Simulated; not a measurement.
# GaAs: relaxing the atoms and phonons

Aim: for GaAs, 13 runs in a chain (relaxing the atoms and phonons).

Computed with an electronic-structure code (DFT r2SCAN, scalar-relativistic, plane waves, PAW, unless a step's input says otherwise).

**1. The system as given**

Symmetry: F-43m, No. 216, cubic system. Conventional cell: a = 5.653 Å, b = 5.653 Å, c = 5.653 Å, α = 90.00°, β = 90.00°, γ = 90.00°. Around Ga (site symmetry -43m) lie 4 As at 2.45 Å. Around As (site symmetry -43m) lie 4 Ga at 2.45 Å.

Structure file:

```
Ga As
1.0
     0.00000    2.82650    2.82650
     2.82650    0.00000    2.82650
     2.82650    2.82650    0.00000
Ga As
1 1
Direct
  0.00000 0.00000 0.00000
  0.25000 0.25000 0.25000
```

**2. Relaxing the atoms: GaAs, no spin**

File input.yaml:

```yaml
crystal:
  lattice:
    - [0.0, 2.8265, 2.8265]
    - [2.8265, 0.0, 2.8265]
    - [2.8265, 2.8265, 0.0]
  atoms:
    - { symbol: Ga, position: [0.0, 0.0, 0.0] }
    - { symbol: As, position: [0.25, 0.25, 0.25] }
scf:
  occupations: { method: gaussian, width: 0.01 }
output:
  forces: true
  stress: true
hamiltonian:
  xc: r2scan
kpoints:
  mp_grid: { grid: [8, 8, 8] }
relax:
  f_tol: 0.001
```

On the command line:

```
dft run input.yaml --threads 4 --pin off --max-ram 8192MiB --backend cpu --events-out ev --progress --plain --runs-dir out
```

What it wrote, cut to the lines that bear on the results:

```text
Warning: output.stress: scf.convergence.dr2_threshold = 1e-7 eV (the SCF's general default) is looser than the 2e-10 eV advised for a printed stress (1e-10 eV for each atom of the cell: 2). What an SCF threshold leaves in a stress goes as its square root, and in the free energy as the [...]
Warning: RAYON_NUM_THREADS=4 ignored (pool sized by the plan → 4); use --threads N
[...]
Pseudopotentials: kind: paw
Pseudopotential: Ga, paw, valence charge 13, recommended cutoff 500 eV (meta_gga), Ga.paw
Pseudopotential: As, paw, valence charge 15, recommended cutoff 500 eV (meta_gga), As.paw
Functional definition: r2SCAN
[...]
Crystal: 2 atoms, lattice volume = 45.162 Å³
Basis set: ecut = 500 eV, 1139 PW (Γ), exchange–correlation on 120×120×120 points (64 copies of the dense FFT grid, shifted against one another)
[...]
SCF iter   2: F=-8655.753894 eV  HF=-8655.753894 eV  |F-HF|=5.26e-9  |Δ(HF+E_count)|=   5.62e-9  Δρ=5.72e-6  dr2=5.39e-9  dr2_τ=1.57e-10  ethr=1.58e-10  ⟨swp⟩=4.0  Hψ=1558  notcnv=0
[...]
SCF converged after 2 iterations
Free energy (F): -8655.753894 eV
[...]
E sigma→0 (E₀):  -8655.753894 eV
Fermi energy:    8.452519 eV
[...]
--- Forces (eV/Å), atoms counted from 1 ---
  atom   1  Ga     0.00000000    -0.00000000     0.00000000
  atom   2  As    -0.00000000     0.00000000    -0.00000000
[...]
--- Stress (GPa, compression-positive) ---
        0.525998       0.000000      -0.000000
       -0.000000       0.525998       0.000000
       -0.000000       0.000000       0.525998
  P = ⅓ Tr σ = 0.5260 GPa (5.260 kbar)
--- Relaxed structure (1 steps of the walk, 1 accepted, 0 SCFs on fresh bases) ---
  F+E_penalty+E_count = -8655.75389383 eV   max|allowed force component| = 1.180e-16 eV/Å
  atoms:
    - { symbol: Ga, position: [0.0, 0.0, 0.0] }
    - { symbol: As, position: [0.25, 0.25, 0.25] }
```

Run time: 3.9 s. Hardware: 4 threads of Arm Neoverse N1, shared host; peak memory 0.47 GiB.

**3. Phonons**

It takes the final geometry of step 2.

Changes to input.yaml since step 2:

```diff
@@ -10,5 +10,3 @@
   occupations: { method: gaussian, width: 0.01 }
-output:
-  forces: true
-  stress: true
+output: {}
 hamiltonian:
@@ -17,3 +15,5 @@
   mp_grid: { grid: [8, 8, 8] }
-relax:
-  f_tol: 0.001
+phonons:
+  method: dfpt
+  dielectric: false
+  eigenvectors: true
```

On the command line:

```
dft run input.yaml --threads 4 --pin off --max-ram 8192MiB --backend cpu --events-out ev --progress --plain --runs-dir out
```

What it wrote:

```text
Warning: RAYON_NUM_THREADS=4 ignored (pool sized by the plan → 4); use --threads N
Engine: dft, aarch64-unknown-linux-gnu
[... 4 set-up lines as earlier in the session ...]
  parameter k0 = 0.174
  parameter k1 = 0.065
  parameter a1 = 4.9479
  exchange = r2scan_x(k0 = k0, k1 = k1, a1 = a1)
  correlation = r2scan_c
Crystal: 2 atoms, lattice volume = 45.162 Å³
Basis set: ecut = 500 eV, 1139 PW (Γ), exchange–correlation on 150×150×150 points (125 copies of the dense FFT grid, shifted against one another)
Bands: 18, of which v1, the nominal top of the filled ones, is band 14 counted from 1 (13 counted from 0)
Symmetry: 24 space group operations
k-points: 95 of 512 (irreducible under 4 space group operations, time reversal used)
Non-local potential: Ga, projectors of the file, l = 0: 2, l = 1: 2, l = 2: 3, l = 3: 1
Non-local potential: As, projectors of the file, l = 0: 2, l = 1: 2, l = 2: 3, l = 3: 1
PAW form: soft (Blöchl's): semilocal exchange-correlation on the pseudo side does not see the compensation charge
PAW frozen core: Ga, regenerated for the run's functional (the file was generated under x = pbe(κ = 0.804, μ = 0.2195149727645171), c = pbe(β = 0.06672455060314922))
PAW frozen core: As, regenerated for the run's functional (the file was generated under x = pbe(κ = 0.804, μ = 0.2195149727645171), c = pbe(β = 0.06672455060314922))
PAW one-centre angular grid: Ga, 590 points (default); XC on 160 Gauss nodes
PAW one-centre angular grid: As, 590 points (default); XC on 160 Gauss nodes
Initial density: superposition of atomic densities (neutral atoms: chi_scale 0, normalization atom), corrected by the library's trained network
Initial wavefunctions: pseudopotential atomic-orbital guess
Functional: x = r2scan, c = r2scan; τ floored in thin density (d = 2e-4 eV/Å³)
SCF iter   1: F=—  HF=-8655.744131 eV  |F-HF|=—  |Δ(HF+E_count)|=         —  Δρ=7.96e-3  dr2=1.07e-2  dr2_τ=4.45e-3  ethr=1.77e-3  ⟨swp⟩=6.0  Hψ=8092  notcnv=0
preconditioner: auto → none  [insulator: Δε(μ)=0.952 eV  Ē_g=16.343 eV  σ=0.010 eV  W_gap=1.00  n_scr=14 (ndim 8)  ℏωp=23.4 eV  f_vac=0.090  D(μ)=0.00/eV (n_scr^D=0)  ε∞_Penn≈3.1]
SCF iter   2: F=—  HF=-8655.754086 eV  |F-HF|=—  |Δ(HF+E_count)|=   9.95e-3  Δρ=1.67e-3  dr2=1.38e-3  dr2_τ=3.69e-5  ethr=3.83e-5  ⟨swp⟩=3.0  Hψ=4491  notcnv=0
SCF iter   3: F=—  HF=-8655.753709 eV  |F-HF|=—  |Δ(HF+E_count)|=   3.77e-4  Δρ=1.54e-3  dr2=3.91e-4  dr2_τ=3.36e-6  ethr=4.94e-6  ⟨swp⟩=2.0  Hψ=2949  notcnv=0
SCF iter   4: F=—  HF=-8655.753908 eV  |F-HF|=—  |Δ(HF+E_count)|=   1.99e-4  Δρ=2.84e-4  dr2=2.44e-5  dr2_τ=5.08e-7  ethr=1.40e-6  ⟨swp⟩=3.0  Hψ=3412  notcnv=0
SCF iter   5: F=—  HF=-8655.753897 eV  |F-HF|=—  |Δ(HF+E_count)|=   1.09e-5  Δρ=4.68e-5  dr2=1.21e-6  dr2_τ=1.12e-8  ethr=8.71e-8  ⟨swp⟩=2.0  Hψ=3040  notcnv=0
SCF iter   6: F=—  HF=-8655.753894 eV  |F-HF|=—  |Δ(HF+E_count)|=   2.78e-6  Δρ=1.07e-5  dr2=4.34e-8  dr2_τ=1.61e-9  ethr=4.32e-9  ⟨swp⟩=2.0  Hψ=3040  notcnv=0
SCF iter   7: F=—  HF=-8655.753894 eV  |F-HF|=—  |Δ(HF+E_count)|=   1.06e-8  Δρ=2.52e-6  dr2=1.70e-9  dr2_τ=5.70e-11  ethr=1.55e-10  ⟨swp⟩=2.0  Hψ=2090  notcnv=0
SCF iter   8: F=—  HF=-8655.753894 eV  |F-HF|=—  |Δ(HF+E_count)|=   2.12e-9  Δρ=3.28e-7  dr2=2.38e-11  dr2_τ=8.77e-13  ethr=6.06e-12  ⟨swp⟩=2.0  Hψ=3040  notcnv=0
SCF iter   9: F=-8655.753894 eV  HF=-8655.753894 eV  |F-HF|=3.64e-12  |Δ(HF+E_count)|=  3.64e-11  Δρ=6.84e-8  dr2=2.49e-12  dr2_τ=1.75e-14  ethr=1.00e-12  ⟨swp⟩=5.0  Hψ=6849  notcnv=0
SCF 1 converged in 9 iterations: F = -8655.753894 eV  dr2 = 2.49e-12
DFPT response loops at Γ: preconditioner auto → none (the input reference at scf.mixing.eps_inf says where Resta's filter doesn't serve); β = 0.50; Broyden in place of MSR1
SCF converged after 9 iterations
Free energy (F): -8655.753894 eV
Harris-Foulkes:  -8655.753894 eV  (|F-HF|=3.64e-12)
Internal energy: -8655.753894 eV  (E = F + TS)
E sigma→0 (E₀):  -8655.753894 eV
Fermi energy:    8.452536 eV
--- Per-component energies (eV) ---
  E_band       = -330.972287
  E_kinetic    = 218.631486
  E_local      = -3918.691868  (includes V_loc(G=0)·N_el)
  E_nonlocal   = -242.901232
  E_hartree    = 1977.024174
  E_xc         = -136.654722
  E_vxc        = -143.978338  (∫ρ·V_xc dr)
  E_paw        = -3851.989248  (= ΣΔE_a)
  E_vpaw       = -205.596477  (= ΣTr[D̂ρ^β])
  E_aug_tail   = -0.000041  (compensation charges beyond the density's cutoff)
  E_vtau       = 7.515829  (kinetic-family band-sum trace: ∫τ·v_τ [+ j·A + Jᵃ·Aᵃ] dr)
  E_ewald      = -2699.061965
  E_core_change = -2.110478  (= ΣΔE_core)
  E_smearing   = -0.000000  (= −TS)
  E_closure    = -0.000000  (closes the sum)
  Σ components = -8655.753894   (vs F -8655.753894, Δ=0.00e0)
--- Band table (eV; the first three rows and the last of 95) ---
  k-point 0: bands = ["-27.8455", "-27.8455", "-27.8455", "-27.8329", "-27.8329", "-7.2884", "-7.2884", "-7.2884", "-7.1992", "-7.1992", "-5.2679", "7.9431", "7.9431", "7.9431", "8.9619", "11.9929", "11.9929", "11.9929"]
  k-point 1: bands = ["-27.8454", "-27.8453", "-27.8453", "-27.8328", "-27.8328", "-7.3040", "-7.2846", "-7.2846", "-7.1994", "-7.1994", "-5.0751", "6.0360", "7.7005", "7.7005", "9.9348", "12.3543", "12.3543", "12.5211"]
  k-point 2: bands = ["-27.8453", "-27.8449", "-27.8449", "-27.8327", "-27.8327", "-7.3375", "-7.2762", "-7.2762", "-7.1989", "-7.1989", "-4.5384", "3.7535", "7.2421", "7.2421", "9.7799", "12.8965", "12.8965", "14.4113"]
  k-point 94: bands = ["-27.8451", "-27.8446", "-27.8433", "-27.8330", "-27.8321", "-7.3989", "-7.2533", "-7.2401", "-7.2108", "-7.1952", "-2.5785", "1.1530", "4.2989", "4.5072", "12.9785", "13.0135", "13.8627", "14.4358"]
--- Phonons (Γ-DFPT): 2 representative perturbations + reference, on 95 of 512 k-points (Σ response iterations 11) ---
  k mesh reduced under 4 symmetry operations, with k and −k counted as one. Each operation leaves every solved perturbation unchanged. A smaller set is not considered because the functional reads the kinetic-energy density
  ASR residual: 4.282e-5 → 0.000e0 eV/Å²; symmetrization residual: 2.400e-5 eV/Å²
  ASR residual per site (eV/Å²): 4.28e-5 4.96e-6
  Γ frequencies (cm⁻¹): 0.00 0.00 0.00 267.59 267.59 267.59
  non-analytic LO–TO correction: not included (Born effective charges unavailable; polar crystals: no LO–TO splitting at Γ)
```

It took 35 s on 4 threads of Arm Neoverse N1, shared host; peak memory 1.2 GiB.

Optical levels at the zone centre, without the three acoustic modes (i: imaginary):

```csv
cm⁻¹,modes
268,3
```

Displacements in the lowest optical mode (268 cm⁻¹), eigenvector over the root of the mass, scaled so that the longest move is 1. It is one member of a degenerate level, so its direction within the level is arbitrary.

```csv
atom,x,y,z
Ga1,1.00,0.00,0.00
As2,-0.93,0.00,0.00
```

**4. Relaxing the atoms**

Against the reference cell of the series, the cell is strained.

File input.yaml:

```yaml
crystal:
  lattice:
    - [0.0, 2.8453433334, 2.8453433334]
    - [2.8453433334, 0.0, 2.8453433334]
    - [2.8453433334, 2.8453433334, 0.0]
  atoms:
    - { symbol: Ga, position: [0.0, 0.0, 0.0] }
    - { symbol: As, position: [0.25, 0.25, 0.25] }
scf:
  occupations: { method: gaussian, width: 0.01 }
output:
  forces: true
  stress: true
hamiltonian:
  xc: r2scan
kpoints:
  mp_grid: { grid: [8, 8, 8] }
relax:
  f_tol: 0.001
```

On the command line:

```
dft run input.yaml --threads 4 --pin off --max-ram 8192MiB --backend cpu --events-out ev --progress --plain --runs-dir out
```

What it wrote, cut to the lines that bear on the results:

```text
Warning: output.stress: scf.convergence.dr2_threshold = 1e-7 eV (the SCF's general default) is looser than the 2e-10 eV advised for a printed stress (1e-10 eV for each atom of the cell: 2). What an SCF threshold leaves in a stress goes as its square root, and in the free energy as the [...]
Warning: RAYON_NUM_THREADS=4 ignored (pool sized by the plan → 4); use --threads N
[...]
[... 3 set-up lines as earlier in the session ...]
[...]
E sigma→0 (E₀):  -8655.752756 eV
Fermi energy:    8.103138 eV
[...]
--- Forces (eV/Å), atoms counted from 1 ---
  atom   1  Ga     0.00000000     0.00000000    -0.00000000
  atom   2  As    -0.00000000    -0.00000000    -0.00000000
[...]
--- Stress (GPa, compression-positive) ---
       -0.900664      -0.000000      -0.000000
        0.000000      -0.900664       0.000000
        0.000000       0.000000      -0.900664
  P = ⅓ Tr σ = -0.9007 GPa (-9.007 kbar)
--- Relaxed structure (1 steps of the walk, 1 accepted, 0 SCFs on fresh bases) ---
  F+E_penalty+E_count = -8655.75275642 eV   max|allowed force component| = 1.272e-16 eV/Å
  atoms:
    - { symbol: Ga, position: [0.0, 0.0, 0.0] }
    - { symbol: As, position: [0.25, 0.25, 0.25] }
```

It took 4 s on 4 threads of Arm Neoverse N1, shared host; peak memory 0.48 GiB.

**5. Phonons**

It takes the final geometry of step 4.

Changes to input.yaml since step 4:

```diff
@@ -10,5 +10,3 @@
   occupations: { method: gaussian, width: 0.01 }
-output:
-  forces: true
-  stress: true
+output: {}
 hamiltonian:
@@ -17,3 +15,5 @@
   mp_grid: { grid: [8, 8, 8] }
-relax:
-  f_tol: 0.001
+phonons:
+  method: dfpt
+  dielectric: false
+  eigenvectors: true
```

On the command line:

```
dft run input.yaml --threads 4 --pin off --max-ram 8192MiB --backend cpu --events-out ev --progress --plain --runs-dir out
```

What it wrote:

```text
Warning: RAYON_NUM_THREADS=4 ignored (pool sized by the plan → 4); use --threads N
[... 10 set-up lines as earlier in the session ...]
Crystal: 2 atoms, lattice volume = 46.072 Å³
Basis set: ecut = 500 eV, 1211 PW (Γ), exchange–correlation on 150×150×150 points (125 copies of the dense FFT grid, shifted against one another)
Bands: 18, of which v1, the nominal top of the filled ones, is band 14 counted from 1 (13 counted from 0)
[... 1 set-up line as earlier in the session ...]
k-points: 95 of 512 (irreducible under 4 space group operations, time reversal used)
[... 10 set-up lines as earlier in the session ...]
SCF iter   1: F=—  HF=-8655.744033 eV  |F-HF|=—  |Δ(HF+E_count)|=         —  Δρ=7.91e-3  dr2=1.08e-2  dr2_τ=4.11e-3  ethr=1.77e-3  ⟨swp⟩=6.0  Hψ=8029  notcnv=0
preconditioner: auto → none  [insulator: Δε(μ)=0.795 eV  Ē_g=16.243 eV  σ=0.010 eV  W_gap=1.00  n_scr=14 (ndim 8)  ℏωp=23.2 eV  f_vac=0.097  D(μ)=0.00/eV (n_scr^D=0)  ε∞_Penn≈3.0]
SCF iter   2: F=—  HF=-8655.752915 eV  |F-HF|=—  |Δ(HF+E_count)|=   8.88e-3  Δρ=1.66e-3  dr2=1.39e-3  dr2_τ=3.60e-5  ethr=3.85e-5  ⟨swp⟩=3.0  Hψ=4439  notcnv=0
SCF iter   3: F=—  HF=-8655.752573 eV  |F-HF|=—  |Δ(HF+E_count)|=   3.42e-4  Δρ=1.53e-3  dr2=3.99e-4  dr2_τ=3.48e-6  ethr=4.98e-6  ⟨swp⟩=2.0  Hψ=2947  notcnv=0
SCF iter   4: F=—  HF=-8655.752768 eV  |F-HF|=—  |Δ(HF+E_count)|=   1.95e-4  Δρ=2.98e-4  dr2=2.81e-5  dr2_τ=5.19e-7  ethr=1.43e-6  ⟨swp⟩=3.0  Hψ=3420  notcnv=0
SCF iter   5: F=—  HF=-8655.752756 eV  |F-HF|=—  |Δ(HF+E_count)|=   1.14e-5  Δρ=4.49e-5  dr2=1.08e-6  dr2_τ=1.17e-8  ethr=1.00e-7  ⟨swp⟩=2.0  Hψ=3040  notcnv=0
SCF iter   6: F=—  HF=-8655.752757 eV  |F-HF|=—  |Δ(HF+E_count)|=   2.19e-7  Δρ=1.02e-5  dr2=3.60e-8  dr2_τ=1.44e-9  ethr=3.86e-9  ⟨swp⟩=2.0  Hψ=3040  notcnv=0
SCF iter   7: F=—  HF=-8655.752757 eV  |F-HF|=—  |Δ(HF+E_count)|=   1.42e-8  Δρ=2.50e-6  dr2=1.67e-9  dr2_τ=5.97e-11  ethr=1.29e-10  ⟨swp⟩=2.0  Hψ=2090  notcnv=0
SCF iter   8: F=—  HF=-8655.752757 eV  |F-HF|=—  |Δ(HF+E_count)|=   2.27e-9  Δρ=3.28e-7  dr2=2.63e-11  dr2_τ=8.70e-13  ethr=5.95e-12  ⟨swp⟩=2.0  Hψ=3040  notcnv=0
SCF iter   9: F=-8655.752757 eV  HF=-8655.752757 eV  |F-HF|=3.64e-12  |Δ(HF+E_count)|=  2.91e-11  Δρ=7.09e-8  dr2=2.75e-12  dr2_τ=1.87e-14  ethr=1.00e-12  ⟨swp⟩=5.0  Hψ=6837  notcnv=0
SCF 1 converged in 9 iterations: F = -8655.752757 eV  dr2 = 2.75e-12
DFPT response loops at Γ: preconditioner auto → none (the input reference at scf.mixing.eps_inf says where Resta's filter doesn't serve); β = 0.50; Broyden in place of MSR1
SCF converged after 9 iterations
Free energy (F): -8655.752757 eV
Harris-Foulkes:  -8655.752757 eV  (|F-HF|=3.64e-12)
Internal energy: -8655.752757 eV  (E = F + TS)
E sigma→0 (E₀):  -8655.752757 eV
Fermi energy:    8.103155 eV
--- Per-component energies (eV) ---
  E_band       = -337.455124
  E_kinetic    = 218.063518
  E_local      = -3947.627034  (includes V_loc(G=0)·N_el)
  E_nonlocal   = -242.863419
  E_hartree    = 1988.415456
  E_xc         = -136.339506
  E_vxc        = -143.542172  (∫ρ·V_xc dr)
  E_paw        = -3852.103868  (= ΣΔE_a)
  E_vpaw       = -205.822033  (= ΣTr[D̂ρ^β])
  E_aug_tail   = -0.000044  (compensation charges beyond the density's cutoff)
  E_vtau       = 7.505139  (kinetic-family band-sum trace: ∫τ·v_τ [+ j·A + Jᵃ·Aᵃ] dr)
  E_ewald      = -2681.187382
  E_core_change = -2.110478  (= ΣΔE_core)
  E_smearing   = -0.000000  (= −TS)
  E_closure    = -0.000000  (closes the sum)
  Σ components = -8655.752757   (vs F -8655.752757, Δ=0.00e0)
--- Band table (eV; the first three rows and the last of 95) ---
  k-point 0: bands = ["-28.0930", "-28.0930", "-28.0930", "-28.0811", "-28.0811", "-7.5264", "-7.5264", "-7.5264", "-7.4424", "-7.4424", "-5.3913", "7.6737", "7.6737", "7.6737", "8.5324", "11.7173", "11.7173", "11.7173"]
  k-point 1: bands = ["-28.0929", "-28.0928", "-28.0928", "-28.0811", "-28.0811", "-7.5404", "-7.5228", "-7.5228", "-7.4425", "-7.4425", "-5.2042", "5.7608", "7.4386", "7.4386", "9.5568", "12.0698", "12.0698", "12.2078"]
  k-point 2: bands = ["-28.0928", "-28.0925", "-28.0925", "-28.0810", "-28.0810", "-7.5710", "-7.5149", "-7.5149", "-7.4420", "-7.4420", "-4.6836", "3.5255", "6.9924", "6.9924", "9.4378", "12.6050", "12.6050", "14.0365"]
  k-point 94: bands = ["-28.0926", "-28.0922", "-28.0910", "-28.0813", "-28.0805", "-7.6289", "-7.4936", "-7.4810", "-7.4531", "-7.4384", "-2.7962", "0.9703", "4.1247", "4.3319", "12.6109", "12.7310", "13.5250", "14.1541"]
--- Phonons (Γ-DFPT): 2 representative perturbations + reference, on 95 of 512 k-points (Σ response iterations 11) ---
  k mesh reduced under 4 symmetry operations, with k and −k counted as one. Each operation leaves every solved perturbation unchanged. A smaller set is not considered because the functional reads the kinetic-energy density
  ASR residual: 4.340e-5 → 0.000e0 eV/Å²; symmetrization residual: 2.343e-5 eV/Å²
  ASR residual per site (eV/Å²): 4.34e-5 2.20e-6
  Γ frequencies (cm⁻¹): 0.00 0.00 0.00 261.20 261.20 261.20
  non-analytic LO–TO correction: not included (Born effective charges unavailable; polar crystals: no LO–TO splitting at Γ)
```

Wall time 36 s (4 threads of Arm Neoverse N1, shared host); peak memory 1.3 GiB.

Optical levels at the zone centre, without the three acoustic modes (i: imaginary):

```csv
cm⁻¹,THz,modes
261,7.83,3
```

Displacements in the lowest optical mode (261 cm⁻¹), eigenvector over the root of the mass, scaled so that the longest move is 1. It is one member of a degenerate level, so its direction within the level is arbitrary.

```csv
atom,x,y,z
Ga1,1.00,0.00,0.00
As2,-0.93,0.00,0.00
```

[end of part 1 of 3]
